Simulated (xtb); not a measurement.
**GFN2-xTB run of C2H2ClF2Si− (SMILES F/C=C\[Si-](F)Cl)**

Aim: the energy change on altering one bond length of C2H2ClF2Si− at GFN2-xTB, from 2 runs. 

The calculation is run with xtb 6.7.1.

1 further run of the same task is left out (set aside as unsound or not needed).

**1. The molecule**

C2H2ClF2Si−: 8 atoms, total charge -1, spin state singlet. As SMILES, `F/C=C\[Si-](F)Cl`. Geometry: relaxed at GFN2-xTB. This is one conformer, not always the lowest.

Bond lengths: F1–C2 1.373 Å, C2–C3 1.317 Å, C3–Si4 1.909 Å, Si4–F5 1.678 Å, Si4–Cl6 2.298 Å, C2–H7 1.088 Å, C3–H8 1.085 Å. Angles: F1–C2–C3 122.8°, C2–C3–Si4 124.8°, C3–Si4–F5 97.6°, C3–Si4–Cl6 94.7°, F5–Si4–Cl6 95.7°, F1–C2–H7 109.1°, C3–C2–H7 128.1°, C2–C3–H8 114.8°, Si4–C3–H8 119.0°.

**2. Energy and gradient at GFN2-xTB**

The input, mol.coord:

```
$coord
     -0.736407373505     -3.882026583296     -1.518489427443  f
      0.884354031802     -2.556799446619      0.014966630907  c
      0.561399837104     -0.150762350223      0.559661289069  c
     -2.412859007706      1.748695863945     -0.184059324539  si
     -1.618739398354      2.642479629109     -3.120410263288  f
     -1.019601730542      5.370885105105      1.762660940006  cl
      2.398534883681     -3.803999791610      0.629448874852  h
      1.943318757520      0.631546470850      1.856221280436  h
$end
```

Started as:

```sh
$ xtb mol.coord --gfn 2 -c -1 -u 0 --grad | tee mol.out
```

What it wrote:

```text
* xtb version 6.7.1
[...]
          :  # basis functions                  38          :
[...]
          :  # electrons                        36          :
[...]
          :  Hamiltonian                  GFN2-xTB          :
[...]
          :  net charge                         -1          :
          :  unpaired electrons                  0          :
[...]
   *** convergence criteria satisfied after 15 iterations ***
[...]
         ::                     SUMMARY                     ::
         :::::::::::::::::::::::::::::::::::::::::::::::::::::
         :: total energy             -21.290347868776 Eh    ::
         :: gradient norm              0.000756588954 Eh/a0 ::
         :: HOMO-LUMO gap              2.269248778763 eV    ::
         ::.................................................::
         :: SCC energy               -21.404576541504 Eh    ::
         :: -> isotropic ES            0.147623222472 Eh    ::
         :: -> anisotropic ES         -0.010561100543 Eh    ::
         :: -> anisotropic XC         -0.009320355983 Eh    ::
         :: -> dispersion             -0.006258409340 Eh    ::
         :: repulsion energy           0.114228672728 Eh    ::
         :: add. restraining           0.000000000000 Eh    ::
         :: total charge              -1.000000000000 e     ::
         :::::::::::::::::::::::::::::::::::::::::::::::::::::
[...]
        18        2.0000           -0.1509970              -4.1088 (HOMO)
        19                         -0.0676036              -1.8396 (LUMO)
[...]
     #   Z          covCN         q      C6AA      α(0)
     1   9 f        0.784    -0.286    12.158     4.119
     2   6 c        2.702     0.086    26.062     8.356
     3   6 c        2.781    -0.146    31.732     9.227
     4  14 si       2.353     0.391   181.714    29.249
     5   9 f        0.703    -0.355    12.984     4.255
     6  17 cl       0.763    -0.667   121.804    16.882
     7   1 h        0.925    -0.023     3.480     2.917
     8   1 h        0.925    -0.001     3.071     2.741
[...]
     #   Z sym  total        # sym  WBO       # sym  WBO       # sym  WBO
 ---------------------------------------------------------------------------
     1   9 f    1.022 --     2 c    0.912
     2   6 c    3.840 --     3 c    1.923     7 h    0.958     1 f    0.912
     3   6 c    3.888 --     2 c    1.923     8 h    0.975     4 si   0.858
     4  14 si   2.462 --     5 f    1.006     3 c    0.858     6 cl   0.551
     5   9 f    1.067 --     4 si   1.006
     6  17 cl   0.597 --     4 si   0.551
     7   1 h    0.999 --     2 c    0.958
     8   1 h    1.000 --     3 c    0.975
 ---------------------------------------------------------------------------
[...]
molecular dipole:
                 x           y           z       tot (Debye)
 q only:        0.460      -2.841       0.199
   full:        1.725      -2.705       0.247       8.179
molecular quadrupole (traceless):
[...]
          | TOTAL ENERGY              -21.290347868776 Eh   |
          | GRADIENT NORM               0.000756588954 Eh/α |
          | HOMO-LUMO GAP               2.269248778763 eV   |
           -------------------------------------------------
[...]
```

Standard error:

```text
normal termination of xtb
```

Run time: 0.047 s. Hardware: 1 thread of Intel Xeon Platinum 8259CL at 2.50GHz (Skylake/Cascade Lake), shared host.

**3. The distorted shape, same level**

The input, coord:

```
$coord
     -1.190705092770     -3.507830575002     -1.702852997888  f
      0.430056312538     -2.182603438325     -0.169396939538  c
      0.107102117839      0.223433658071      0.375297718625  c
     -2.867156726970      2.122891872239     -0.368422894983  si
     -2.073037117619      3.016675637403     -3.304773833733  f
     -1.473899449806      5.745081113399      1.578297369561  cl
      2.398534883681     -3.803999791610      0.629448874852  h
      1.489021038256      1.005742479144      1.671857709992  h
$end
```

Started as:

```sh
$ xtb --chrg -1 --grad --gfn 2 -- coord > run.log 2> xtb.err
```

What it wrote (excerpt; [...] marks lines left out):

```text
* xtb version 6.7.1
[...]
          :  # basis functions                  38          :
[...]
          :  # electrons                        36          :
[...]
          :  Hamiltonian                  GFN2-xTB          :
[...]
          :  net charge                         -1          :
          :  unpaired electrons                  0          :
[...]
   *** convergence criteria satisfied after 15 iterations ***
[...]
         ::                     SUMMARY                     ::
         :::::::::::::::::::::::::::::::::::::::::::::::::::::
         :: total energy             -21.259857042907 Eh    ::
         :: gradient norm              0.085101659923 Eh/a0 ::
         :: HOMO-LUMO gap              2.358304337156 eV    ::
         ::.................................................::
         :: SCC energy               -21.358337222513 Eh    ::
         :: -> isotropic ES            0.142130871277 Eh    ::
         :: -> anisotropic ES         -0.009674379738 Eh    ::
         :: -> anisotropic XC         -0.007407513728 Eh    ::
         :: -> dispersion             -0.006537354843 Eh    ::
         :: repulsion energy           0.098480179606 Eh    ::
         :: add. restraining           0.000000000000 Eh    ::
         :: total charge              -1.000000000000 e     ::
         :::::::::::::::::::::::::::::::::::::::::::::::::::::
[...]
        18        2.0000           -0.1590908              -4.3291 (HOMO)
        19                         -0.0724247              -1.9708 (LUMO)
[...]
molecular dipole:
                 x           y           z       tot (Debye)
 q only:        0.623      -2.868       0.299
   full:        1.907      -2.757       0.359       8.569
molecular quadrupole (traceless):
[...]
          | TOTAL ENERGY              -21.259857042907 Eh   |
          | GRADIENT NORM               0.085101659923 Eh/α |
          | HOMO-LUMO GAP               2.358304337156 eV   |
           -------------------------------------------------
[...]
```

Standard error:

```text
normal termination of xtb
```

Run time: 0.051 s. Hardware: 1 thread of Intel Xeon Platinum 8259CL at 2.50GHz (Skylake/Cascade Lake), shared host.

**4. Results**

Level: GFN2-xTB.

| quantity | value |
| --- | --- |
| first shape: total energy | -21.29035 Eh |
| first shape: HOMO energy | -4.11 eV |
| first shape: LUMO energy | -1.84 eV |
| first shape: HOMO–LUMO gap | 2.27 eV |
| first shape: dispersion energy | -16.43 kJ/mol |
| first shape: largest force on an atom | 0.031 eV/Å |
| first shape: mean polarisability (D4 model) | 77.7 bohr³ |
| distorted shape: total energy | -21.25986 Eh |
| distorted shape: HOMO energy | -4.33 eV |
| distorted shape: LUMO energy | -1.97 eV |
| distorted shape: HOMO–LUMO gap | 2.36 eV |
| distorted shape: dispersion energy | -17.16 kJ/mol |
| distorted shape: largest force on an atom | 3.514 eV/Å |
| distorted shape: mean polarisability (D4 model) | 79.9 bohr³ |
| energy change with the C2–H7 bond stretched from 1.088 to 1.414 Å | 0.830 eV |

In words: With the C2–H7 bond stretched from 1.088 to 1.414 Å the energy rises by 0.83 eV (80.1 kJ/mol). Mulliken charges (first shape) run from -0.67 on Cl6 to +0.39 on Si4. Mulliken charges (distorted shape) run from -0.65 on Cl6 to +0.40 on Si4.
